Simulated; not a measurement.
# PrAgC: what a guessed cell relaxes into

Where does this trial cell of PrAgC go when cell and atoms are let free?

Program: an electronic-structure code. Level of theory: DFT PBE, scalar-relativistic, plane waves, PAW; 4f electrons in the core of a trivalent norm-conserving potential. These are calculated values, not measurements.

1 further run of the same task is left out (it didn't finish).

### Step 1. The starting structure

It takes space group P4/mmm (No. 123, tetragonal). The conventional cell has a = 3.616 Å, b = 3.616 Å, c = 4.737 Å, α = 90.00°, β = 90.00°, γ = 90.00°. Pr (site symmetry 4/mmm) has 2 C at 2.37 Å and 4 Ag at 2.56 Å in its first shell of neighbours. Ag (site symmetry 4/mmm) is surrounded by 4 Pr at 2.56 Å. C (site symmetry 4/mmm) is surrounded by 2 Pr at 2.37 Å.

As a file:

```
CELL_PARAMETERS angstrom
3.61568 0.00000 0.00000
0.00000 3.61568 0.00000
0.00000 0.00000 4.73709
ATOMIC_POSITIONS crystal
Pr 0.50000 0.50000 0.50000
Ag 0.00000 0.00000 0.50000
C 0.50000 0.50000 0.00000
```

The cell is invented: random cell by space group and Wyckoff sites (P4/mmm, No. 123). Its size is a rough estimate.

### Step 2. The guess as it stands, on a coarse mesh

Input file input.yaml:

```yaml
crystal:
  lattice:
    - [3.61568092, 0.0, 0.0]
    - [0.0, 3.61568092, 0.0]
    - [0.0, 0.0, 4.73708944]
  atoms:
    - { symbol: Pr, position: [0.5, 0.5, 0.5] }
    - { symbol: Ag, position: [0.0, 0.0, 0.5] }
    - { symbol: C, position: [0.5, 0.5, 0.0] }
basis:
  ecutwfc: 660
kpoints:
  mp_grid: { grid: [6, 6, 4] }
hamiltonian:
  xc: pbe
  pseudopotentials:
    kind: paw
    paw: { Pr: "pseudopotentials/pbe/nc/lanthanide_3plus/Pr.nc.paw" }
scf:
  occupations: { method: gaussian, width: 0.1 }
  lower_state_search: "off"
output:
  forces: true
  stress: true
  eigenvalues: true
```

Command:

```bash
> dft run input.yaml --threads 1 --pin off --max-ram 2560MiB --backend cpu --events-out ev --progress --plain --runs-dir out
```

The program printed, cut to the lines that bear on the results:

```text
Warning: RAYON_NUM_THREADS=1 ignored (pool sized by the plan → 1); use --threads N
Pr: read from a norm-conserving record beside PAW files; such a site has no one-centre terms, and under a hybrid no exact exchange with its core (scaled_semilocal), whatever hamiltonian.pseudopotentials.frozen_core_exchange says
[...]
Pseudopotentials: kind: paw
Pseudopotential: Pr, nc, valence charge 11, recommended cutoff 653.07327 eV (normal), <dir>
Pseudopotential: Ag, paw, valence charge 19, recommended cutoff 420 eV (normal), Ag.paw
Pseudopotential: C, paw, valence charge 4, recommended cutoff 420 eV (normal), C.paw
Functional definition: PBE
[...]
Crystal: 3 atoms, lattice volume = 61.929 Å³
Basis set: ecut = 660 eV, 2403 PW (Γ), exchange–correlation on 64×64×80 points (8 copies of the dense FFT grid, shifted against one another)
Bands: 21, of which v1, the nominal top of the filled ones, is band 17 counted from 1 (16 counted from 0)
Symmetry: 16 space group operations
Space group: P4/mmm (ITA 123), of the structure as read, at distance tolerance 4.0e-5 Å
k-points: 30 of 144
[...]
SCF iter   1: F=—  HF=-8839.017196 eV  |F-HF|=—  |Δ(HF+E_count)|=         —  Δρ=1.17e-1  dr2=1.18e1  ethr=3.10e-3  ⟨swp⟩=5.6  Hψ=2597  notcnv=0
[...]
SCF iter  10: F=-8836.276953 eV  HF=-8836.276953 eV  |F-HF|=4.67e-9  |Δ(HF+E_count)|=   1.66e-7  Δρ=3.59e-6  dr2=6.84e-9  ethr=2.94e-10  ⟨swp⟩=7.1  Hψ=2849  notcnv=0
[...]
SCF converged after 10 iterations
Free energy (F): -8836.276953 eV
[...]
E sigma→0 (E₀):  -8836.268913 eV
Entropy (-TS):   -0.016079 eV (-5.360 meV/atom)
Fermi energy:    11.092431 eV
[...]
--- Forces (eV/Å), atoms counted from 1 ---
  atom   1  Pr     0.00000000    -0.00000000    -0.00000000
  atom   2  Ag     0.00000000     0.00000000     0.00000000
  atom   3  C     -0.00000000    -0.00000000    -0.00000000
[...]
--- Stress (GPa, compression-positive) ---
       43.970596      -0.000000       0.000000
       -0.000000      43.970596      -0.000000
        0.000000      -0.000000       5.639169
  P = ⅓ Tr σ = 31.1935 GPa (311.935 kbar)
--- Band table (eV; the first three rows and the last of 30) ---
  k-point 0: bands = ["-82.3534", "-46.0359", "-46.0359", "-45.5144", "-24.4874", "-6.5344", "-6.5344", "-6.4953", "1.9133", "3.3298", "3.6990", "4.9906", "5.3451", "5.3451", "7.8420", "12.1812", "12.1812", "12.3444", "13.5123", "15.7756", "15.7756"]
[...]
```

Run time: 4.8 s. Hardware: 1 thread of Arm Neoverse V1, shared host; peak memory 0.34 GiB.

Read-out: pressure 31.2 GPa, largest force 0.00 eV/Å, gap on this mesh none (metal). A guess like this is first relaxed loosely on the coarse mesh.

### Step 3. Coarse relaxation

Changes to input.yaml since step 2:

```diff
@@ -25 +25,6 @@
   eigenvalues: true
+relax:
+  adjacent_minimum: "off"
+  f_tol: 0.04
+  max_steps: 70
+  cell: { stress_tol: 0.4 }
```

Command:

```bash
> dft run input.yaml --threads 1 --pin off --max-ram 2560MiB --backend cpu --events-out ev --progress --plain --runs-dir out
```

The program printed:

```text
Warning: RAYON_NUM_THREADS=1 ignored (pool sized by the plan → 1); use --threads N
Pr: read from a norm-conserving record beside PAW files; such a site has no one-centre terms, and under a hybrid no exact exchange with its core (scaled_semilocal), whatever hamiltonian.pseudopotentials.frozen_core_exchange says
Engine: dft, aarch64-unknown-linux-gnu
[... 5 set-up lines as earlier in the session ...]
  parameter kappa = 0.804
  parameter beta = 0.06672455060314922
  exchange = pbe_x(kappa = kappa, mu = beta*pi^2/3)
  correlation = pbe_c(beta = beta)
Crystal: 3 atoms, lattice volume = 61.929 Å³
Basis set: ecut = 660 eV, 2403 PW (Γ), exchange–correlation on 64×64×80 points (8 copies of the dense FFT grid, shifted against one another)
Bands: 21, of which v1, the nominal top of the filled ones, is band 17 counted from 1 (16 counted from 0)
[... 2 set-up lines as earlier in the session ...]
k-points: 30 of 144
Non-local potential: Pr, projectors of the file, l = 0: 2, l = 1: 2, l = 2: 2, l = 3: 1
Non-local potential: Ag, projectors of the file, l = 0: 3, l = 1: 2, l = 2: 2, l = 3: 1
Non-local potential: C, projectors of the file, l = 0: 2, l = 1: 2, l = 2: 1
PAW form: soft (Blöchl's): semilocal exchange-correlation on the pseudo side does not see the compensation charge
PAW one-centre angular grid: Ag, 590 points (default); XC on 64 Gauss nodes
PAW one-centre angular grid: C, 110 points (default); XC on 64 Gauss nodes
Initial density: superposition of atomic densities (chi_scale 0.1, normalization cell, long waves kept (reshape's long-wave potential 0.00 eV rms))
Initial wavefunctions: pseudopotential atomic-orbital guess
Functional: x = pbe(κ = 0.804, μ = 0.2195149727645171), c = pbe(β = 0.06672455060314922)
SCF iter   1: F=—  HF=-8839.017266 eV  |F-HF|=—  |Δ(HF+E_count)|=         —  Δρ=1.17e-1  dr2=1.18e1  ethr=3.10e-3  ⟨swp⟩=5.6  Hψ=2602  notcnv=0
preconditioner: auto → Kerker (q_TF=auto, 2.469 Å⁻¹)  [metal: Δε(μ)=0.058 eV  Ē_g=9.538 eV  σ=0.100 eV  W_gap=0.31  n_scr=18 (ndim 8)  ℏωp=23.1 eV  f_vac=0.000  D(μ)=2.43/eV (n_scr^D=20)]
SCF iter   2: F=—  HF=-8836.598231 eV  |F-HF|=—  |Δ(HF+E_count)|=    2.42e0  Δρ=3.52e-2  dr2=9.29e-1  ethr=3.10e-3  ⟨swp⟩=3.0  Hψ=1582  notcnv=0  defer=6
SCF iter   3: F=—  HF=-8836.401352 eV  |F-HF|=—  |Δ(HF+E_count)|=   1.97e-1  Δρ=1.85e-2  dr2=3.80e-1  ethr=2.73e-3  ⟨swp⟩=2.0  Hψ=946  notcnv=0  defer=7
SCF iter   4: F=—  HF=-8836.280408 eV  |F-HF|=—  |Δ(HF+E_count)|=   1.21e-1  Δρ=5.63e-3  dr2=3.02e-2  ethr=1.12e-3  ⟨swp⟩=2.6  Hψ=1040  notcnv=0  defer=7
SCF iter   5: F=—  HF=-8836.277303 eV  |F-HF|=—  |Δ(HF+E_count)|=   3.10e-3  Δρ=2.68e-3  dr2=8.43e-3  ethr=8.87e-5  ⟨swp⟩=1.0  Hψ=862  notcnv=0  defer=7
SCF iter   6: F=—  HF=-8836.276632 eV  |F-HF|=—  |Δ(HF+E_count)|=   6.71e-4  Δρ=1.06e-3  dr2=1.22e-3  ethr=2.48e-5  ⟨swp⟩=2.0  Hψ=885  notcnv=0  defer=7
SCF iter   7: F=—  HF=-8836.276836 eV  |F-HF|=—  |Δ(HF+E_count)|=   2.04e-4  Δρ=3.63e-4  dr2=1.27e-4  ethr=3.58e-6  ⟨swp⟩=2.3  Hψ=922  notcnv=0  defer=7
SCF iter   8: F=—  HF=-8836.276951 eV  |F-HF|=—  |Δ(HF+E_count)|=   1.15e-4  Δρ=9.68e-5  dr2=6.27e-6  ethr=3.73e-7  ⟨swp⟩=2.0  Hψ=898  notcnv=0  defer=7
SCF iter   9: F=—  HF=-8836.276952 eV  |F-HF|=—  |Δ(HF+E_count)|=   1.79e-6  Δρ=1.90e-5  dr2=2.57e-7  ethr=1.84e-8  ⟨swp⟩=2.0  Hψ=951  notcnv=0  defer=7
SCF iter  10: F=-8836.276953 eV  HF=-8836.276953 eV  |F-HF|=4.70e-9  |Δ(HF+E_count)|=   1.66e-7  Δρ=3.57e-6  dr2=6.79e-9  ethr=2.94e-10  ⟨swp⟩=7.1  Hψ=2849  notcnv=0
SCF 1 converged in 10 iterations: F = -8836.276953 eV  dr2 = 6.79e-9
relax step   1: F+E_penalty+E_count = -8836.27695263 eV  Δ(F+E_penalty+E_count) = +0.000e0 eV  max|allowed force component| = 4.640e-28 eV/Å  Δτ_max = 0.0000 Å  P = +31.193 GPa  Ω = 61.929 Å³  (10 SCF iters, dr2 threshold 1.00e-7 eV, accepted)
Crystal: 3 atoms, lattice volume = 68.557 Å³
Basis set: ecut = 660 eV, 2603 PW (Γ), exchange–correlation on 64×64×80 points (8 copies of the dense FFT grid, shifted against one another)
Initial density: handed on by an earlier stage of this run
Initial wavefunctions: those handed on with the density
iter 1 solved again at ethr=5.39e-4 eV; its pass at ethr=3.10e-3 eV (dr2=1.83e-1 eV) is discarded
SCF iter   1: F=—  HF=-8837.628056 eV  |F-HF|=—  |Δ(HF+E_count)|=         —  Δρ=1.19e-2  dr2=1.84e-1  ethr=5.39e-4  ⟨swp⟩=1.0  Hψ=3935  notcnv=0
preconditioner: auto → LDOS  [metal: Δε(μ)=0.024 eV  Ē_g=9.875 eV  σ=0.100 eV  W_gap=0.13  n_scr=18 (ndim 8)  ℏωp=22.0 eV  f_vac=0.029  D(μ)=4.12/eV (n_scr^D=36)  β→1.0]
SCF iter   2: F=—  HF=-8837.613422 eV  |F-HF|=—  |Δ(HF+E_count)|=   1.46e-2  Δρ=1.48e-2  dr2=1.36e-1  ethr=5.39e-4  ⟨swp⟩=2.4  Hψ=1229  notcnv=0
SCF iter   3: F=—  HF=-8837.582794 eV  |F-HF|=—  |Δ(HF+E_count)|=   3.06e-2  Δρ=3.13e-3  dr2=1.01e-2  ethr=3.99e-4  ⟨swp⟩=2.0  Hψ=1226  notcnv=0  defer=8
SCF iter   4: F=—  HF=-8837.580938 eV  |F-HF|=—  |Δ(HF+E_count)|=   1.86e-3  Δρ=7.48e-4  dr2=1.01e-3  ethr=2.98e-5  ⟨swp⟩=2.0  Hψ=770  notcnv=0  defer=8
SCF iter   5: F=—  HF=-8837.580776 eV  |F-HF|=—  |Δ(HF+E_count)|=   1.62e-4  Δρ=1.34e-4  dr2=1.72e-5  ethr=2.97e-6  ⟨swp⟩=2.4  Hψ=848  notcnv=0  defer=8
SCF iter   6: F=—  HF=-8837.580769 eV  |F-HF|=—  |Δ(HF+E_count)|=   7.41e-6  Δρ=4.03e-5  dr2=1.30e-6  ethr=5.07e-8  ⟨swp⟩=2.0  Hψ=987  notcnv=0  defer=8
SCF iter   7: F=-8837.580768 eV  HF=-8837.580768 eV  |F-HF|=2.80e-10  |Δ(HF+E_count)|=   1.32e-7  Δρ=5.62e-6  dr2=1.09e-8  ethr=8.82e-10  ⟨swp⟩=7.2  Hψ=2995  notcnv=0
SCF 2 converged in 7 iterations: F = -8837.580768 eV  dr2 = 1.09e-8
relax step   2: F+E_penalty+E_count = -8837.58076844 eV  Δ(F+E_penalty+E_count) = -1.304e0 eV  max|allowed force component| = 2.367e-30 eV/Å  Δτ_max = 0.0000 Å  P = +17.548 GPa  Ω = 68.557 Å³  energy of the carried Pulay correction = -1.725e-4 eV  (7 SCF iters, dr2 threshold 3.00e-7 eV, accepted)
Crystal: 3 atoms, lattice volume = 75.778 Å³
Basis set: ecut = 660 eV, 2937 PW (Γ), exchange–correlation on 64×64×80 points (8 copies of the dense FFT grid, shifted against one another)
iter 1 solved again at ethr=4.85e-4 eV; its pass at ethr=3.10e-3 eV (dr2=1.65e-1 eV) is discarded
SCF iter   1: F=—  HF=-8838.379059 eV  |F-HF|=—  |Δ(HF+E_count)|=         —  Δρ=1.10e-2  dr2=1.67e-1  ethr=4.85e-4  ⟨swp⟩=1.0  Hψ=4040  notcnv=0
preconditioner: auto → LDOS  [metal: Δε(μ)=0.026 eV  Ē_g=9.547 eV  σ=0.100 eV  W_gap=0.15  n_scr=18 (ndim 8)  ℏωp=20.9 eV  f_vac=0.037  D(μ)=4.76/eV (n_scr^D=40)  β→1.0]
SCF iter   2: F=—  HF=-8838.371644 eV  |F-HF|=—  |Δ(HF+E_count)|=   7.42e-3  Δρ=1.49e-2  dr2=1.58e-1  ethr=4.85e-4  ⟨swp⟩=2.4  Hψ=1247  notcnv=0
SCF iter   3: F=—  HF=-8838.335034 eV  |F-HF|=—  |Δ(HF+E_count)|=   3.66e-2  Δρ=2.11e-3  dr2=8.38e-3  ethr=4.65e-4  ⟨swp⟩=2.0  Hψ=1211  notcnv=0  defer=5
SCF iter   4: F=—  HF=-8838.333892 eV  |F-HF|=—  |Δ(HF+E_count)|=   1.14e-3  Δρ=8.11e-4  dr2=9.32e-4  ethr=2.46e-5  ⟨swp⟩=2.2  Hψ=824  notcnv=0  defer=5
SCF iter   5: F=—  HF=-8838.333709 eV  |F-HF|=—  |Δ(HF+E_count)|=   1.84e-4  Δρ=1.40e-4  dr2=1.63e-5  ethr=2.74e-6  ⟨swp⟩=2.6  Hψ=1053  notcnv=0  defer=5
SCF iter   6: F=—  HF=-8838.333674 eV  |F-HF|=—  |Δ(HF+E_count)|=   3.47e-5  Δρ=5.03e-5  dr2=3.02e-6  ethr=4.80e-8  ⟨swp⟩=2.0  Hψ=991  notcnv=0  defer=5
SCF iter   7: F=-8838.333674 eV  HF=-8838.333674 eV  |F-HF|=5.39e-8  |Δ(HF+E_count)|=   1.92e-7  Δρ=1.01e-5  dr2=9.36e-8  ethr=8.82e-10  ⟨swp⟩=4.8  Hψ=2993  notcnv=0
SCF 3 converged in 7 iterations: F = -8838.333674 eV  dr2 = 9.36e-8
relax step   3: F+E_penalty+E_count = -8838.33367386 eV  Δ(F+E_penalty+E_count) = -7.529e-1 eV  max|allowed force component| = 5.391e-30 eV/Å  Δτ_max = 0.0000 Å  P = +8.862 GPa  Ω = 75.778 Å³  energy of the carried Pulay correction = -3.416e-4 eV  (7 SCF iters, dr2 threshold 3.00e-7 eV, accepted)
[... 13 lines left out ...]
relax step   4: F+E_penalty+E_count = -8838.72874539 eV  Δ(F+E_penalty+E_count) = -3.951e-1 eV  max|allowed force component| = 2.235e-30 eV/Å  Δτ_max = 0.0000 Å  P = +3.894 GPa  Ω = 82.614 Å³  energy of the carried Pulay correction = -4.873e-4 eV  (8 SCF iters, dr2 threshold 3.00e-7 eV, accepted)
[... 13 lines left out ...]
relax step   5: F+E_penalty+E_count = -8838.89780750 eV  Δ(F+E_penalty+E_count) = -1.691e-1 eV  max|allowed force component| = 5.259e-30 eV/Å  Δτ_max = 0.0000 Å  P = +1.018 GPa  Ω = 88.639 Å³  energy of the carried Pulay correction = -6.066e-4 eV  (8 SCF iters, dr2 threshold 3.00e-7 eV, accepted)
[... 12 lines left out ...]
relax step   6: F+E_penalty+E_count = -8838.91264738 eV  Δ(F+E_penalty+E_count) = -1.484e-2 eV  max|allowed force component| = 1.906e-30 eV/Å  Δτ_max = 0.0000 Å  P = -0.098 GPa  Ω = 91.752 Å³  energy of the carried Pulay correction = -6.643e-4 eV  (7 SCF iters, dr2 threshold 3.00e-7 eV, accepted)
[... 12 lines left out ...]
relax step   7: F+E_penalty+E_count = -8838.95307988 eV  Δ(F+E_penalty+E_count) = -4.043e-2 eV  max|allowed force component| = 1.972e-30 eV/Å  Δτ_max = 0.0000 Å  P = +0.484 GPa  Ω = 91.752 Å³  stress off target by 7.37e-1 GPa  SCF on the basis re-selected at this cell (its energy is not comparable with the rows above)  (7 SCF iters)
[... 13 lines left out ...]
relax step   8: F+E_penalty+E_count = -8838.95804970 eV  Δ(F+E_penalty+E_count) = -4.970e-3 eV  max|allowed force component| = 6.837e-30 eV/Å  Δτ_max = 0.0000 Å  P = +0.086 GPa  Ω = 93.267 Å³  energy of the carried Pulay correction = -2.944e-5 eV  (7 SCF iters, dr2 threshold 3.00e-7 eV, accepted)
iter 1 solved again at ethr=9.29e-8 eV; its pass at ethr=3.10e-3 eV (dr2=3.16e-5 eV) is discarded
SCF iter   1: F=—  HF=-8838.958009 eV  |F-HF|=—  |Δ(HF+E_count)|=         —  Δρ=3.90e-5  dr2=9.79e-8  ethr=9.29e-8  ⟨swp⟩=4.2  Hψ=4426  notcnv=0
preconditioner: auto → LDOS  [metal: Δε(μ)=0.022 eV  Ē_g=8.918 eV  σ=0.100 eV  W_gap=0.12  n_scr=18 (ndim 8)  ℏωp=18.8 eV  f_vac=0.066  D(μ)=7.11/eV (n_scr^D=80)  β→1.0]
SCF iter   2: F=—  HF=-8838.958074 eV  |F-HF|=—  |Δ(HF+E_count)|=   6.51e-5  Δρ=1.25e-5  dr2=1.33e-7  ethr=2.88e-10  ⟨swp⟩=2.2  Hψ=1180  notcnv=0
SCF iter   3: F=—  HF=-8838.958074 eV  |F-HF|=—  |Δ(HF+E_count)|=   2.98e-8  Δρ=4.34e-6  dr2=1.54e-8  ethr=2.88e-10  ⟨swp⟩=2.0  Hψ=1109  notcnv=0
SCF iter   4: F=-8838.958074 eV  HF=-8838.958074 eV  |F-HF|=1.52e-9  |Δ(HF+E_count)|=   5.18e-9  Δρ=1.03e-6  dr2=1.04e-9  ethr=5.65e-12  ⟨swp⟩=3.8  Hψ=2797  notcnv=0
SCF 9 converged in 4 iterations: F = -8838.958074 eV  dr2 = 1.04e-9
relax step   9: F+E_penalty+E_count = -8838.95807383 eV  Δ(F+E_penalty+E_count) = -2.413e-5 eV  max|allowed force component| = 1.512e-30 eV/Å  Δτ_max = 0.0000 Å  P = +0.086 GPa  Ω = 93.267 Å³  stress off target by 1.86e-1 GPa  SCF on the basis re-selected at this cell (its energy is not comparable with the rows above)  (4 SCF iters)
basis re-selected at this cell: Δ(F+E_penalty+E_count) = -2.413e-5 eV, ΔP = -0.001 GPa vs the last step (what re-selecting the basis moved, of the pressure what is left beyond the Pulay correction that the steps carried, after the strain that the cell walked since its last selection, with what the two solves' SCF thresholds leave and, on support functions, any second-order correction that the steps lacked; it is no measure of the basis error at this ecutwfc). This SCF's stress stands 1.86e-1 GPa from its target on what of the cell is left free (relax.cell.stress_tol is 4.00e-1 GPa) and its largest allowed force component is 1.51e-30 eV/Å (relax.f_tol is 4.00e-2 eV/Å): within both
SCF converged after 4 iterations
Free energy (F): -8838.958074 eV
Harris-Foulkes:  -8838.958074 eV  (|F-HF|=1.52e-9)
Internal energy: -8838.922535 eV  (E = F + TS)
E sigma→0 (E₀):  -8838.940305 eV
Entropy (-TS):   -0.035538 eV (-11.846 meV/atom)
Fermi energy:    5.845332 eV
--- Per-component energies (eV) ---
  E_band       = -550.753697
  E_kinetic    = 840.990293
  E_local      = -4468.382980  (includes V_loc(G=0)·N_el)
  E_nonlocal   = 171.090663
  E_hartree    = 1893.446162
  E_xc         = -461.629579
  E_vxc        = -462.308030  (∫ρ·V_xc dr)
  E_paw        = -4000.993276  (= ΣΔE_a)
  E_vpaw       = -419.037233  (= ΣTr[D̂ρ^β])
  E_aug_tail   = -0.000002  (compensation charges beyond the density's cutoff)
  E_ewald      = -2813.443816
  E_smearing   = -0.035538  (= −TS)
  E_closure    = -0.000000  (closes the sum)
  Σ components = -8838.958074   (vs F -8838.958074, Δ=0.00e0)
--- Forces (eV/Å), atoms counted from 1 ---
  atom   1  Pr    -0.00000000     0.00000000     0.00000000
  atom   2  Ag    -0.00000000     0.00000000     0.00000000
  atom   3  C     -0.00000000    -0.00000000     0.00000000
  max |Σ_I F_I| component: 4.93e-30 eV/Å
--- Stress (GPa, compression-positive) ---
        0.185775      -0.000000       0.000000
       -0.000000       0.185775       0.000000
        0.000000       0.000000      -0.114499
  P = ⅓ Tr σ = 0.0857 GPa (0.857 kbar)
--- Band table (eV; the first three rows and the last of 30) ---
  k-point 0: bands = ["-85.5492", "-49.1253", "-49.1253", "-48.8493", "-29.8963", "-11.9419", "-11.9419", "-11.8617", "-2.7412", "1.5138", "1.5174", "1.8446", "2.2275", "2.2275", "3.4264", "6.5971", "6.5971", "7.6582", "7.6862", "9.4706", "9.4706"]
  k-point 1: bands = ["-85.5492", "-49.1253", "-49.1253", "-48.8493", "-29.8951", "-11.9643", "-11.9371", "-11.9371", "-2.0013", "1.5197", "1.5209", "1.8515", "2.2001", "2.2001", "3.6372", "5.6893", "5.9621", "5.9621", "7.7719", "9.4094", "10.1539"]
  k-point 2: bands = ["-85.5492", "-49.1253", "-49.1253", "-48.8494", "-29.8939", "-12.0616", "-11.9322", "-11.9322", "-0.9682", "1.5220", "1.5279", "1.8583", "2.1715", "2.1715", "3.6180", "4.1151", "5.5418", "5.5418", "7.8659", "8.3716", "10.1883"]
  k-point 29: bands = ["-85.5492", "-49.1255", "-49.1255", "-48.8493", "-29.8854", "-12.0382", "-12.0271", "-12.0271", "-0.8138", "1.6340", "2.0123", "2.0123", "2.0197", "2.1258", "3.9293", "4.7561", "5.0005", "5.0005", "8.7724", "8.7724", "9.6106"]
--- Relaxed structure (7 steps of the walk, 7 accepted, 2 SCFs on fresh bases) ---
  F+E_penalty+E_count = -8838.95807383 eV   max|allowed force component| = 1.512e-30 eV/Å   (the final SCF, on the basis selected at the relaxed cell)
  cell:  # Å, volume = 93.2671 Å³
    - [4.448567171584445, -2.6332502367511096e-34, -1.3200657495526953e-33]
    - [1.1447419436528976e-33, 4.448567171584444, -1.0553626927971158e-33]
    - [3.458956168769433e-34, -1.3826849155204717e-33, 4.712900988774258]
  atoms:
    - { symbol: Pr, position: [0.5, 0.5, 0.5] }
    - { symbol: Ag, position: [-3.5227303847195944e-34, 2.474412898168135e-35, 0.5] }
    - { symbol: C, position: [0.5, 0.5, 1.2572779381945626e-36] }
```

Wall time 50 s (1 thread of Arm Neoverse V1, shared host); peak memory 0.41 GiB.

Relaxation path:

```
step  E - E(step 1) (eV/cell)  largest force component (eV/Å)  pressure (GPa)  volume (Å³)
   1                   0.0000                          0.0000           31.19        61.93
   2                  -1.3038                          0.0000           17.55        68.56
   3                  -2.0567                          0.0000            8.86        75.78
   4                  -2.4518                          0.0000            3.89        82.61
   5                  -2.6209                          0.0000            1.02        88.64
   6                  -2.6357                          0.0000           -0.10        91.75
   7                  -2.6761                          0.0000            0.48        91.75
   8                  -2.6811                          0.0000            0.09        93.27
   9                  -2.6811                          0.0000            0.09        93.27
```

Step 1 is the start. Steps 7, 9 each repeat the geometry before them on a plane-wave basis chosen anew, so the energy can jump there without any move.

|  | before | after | change |
| --- | --- | --- | --- |
| a (Å) | 3.616 | 4.449 | +23.0 % |
| b (Å) | 3.616 | 4.449 | +23.0 % |
| c (Å) | 4.737 | 4.713 | -0.5 % |
| volume (Å³/atom) | 20.64 | 31.09 | +50.6 % |
| shortest distance (Å) | 2.369 | 2.356 | -0.5 % |
| space group (0.01 Å) | P4/mmm | P4/mmm | same |

The run keeps the 16 symmetry operations of the start, so it could not have lowered the symmetry.

[end of part 1 of 2]
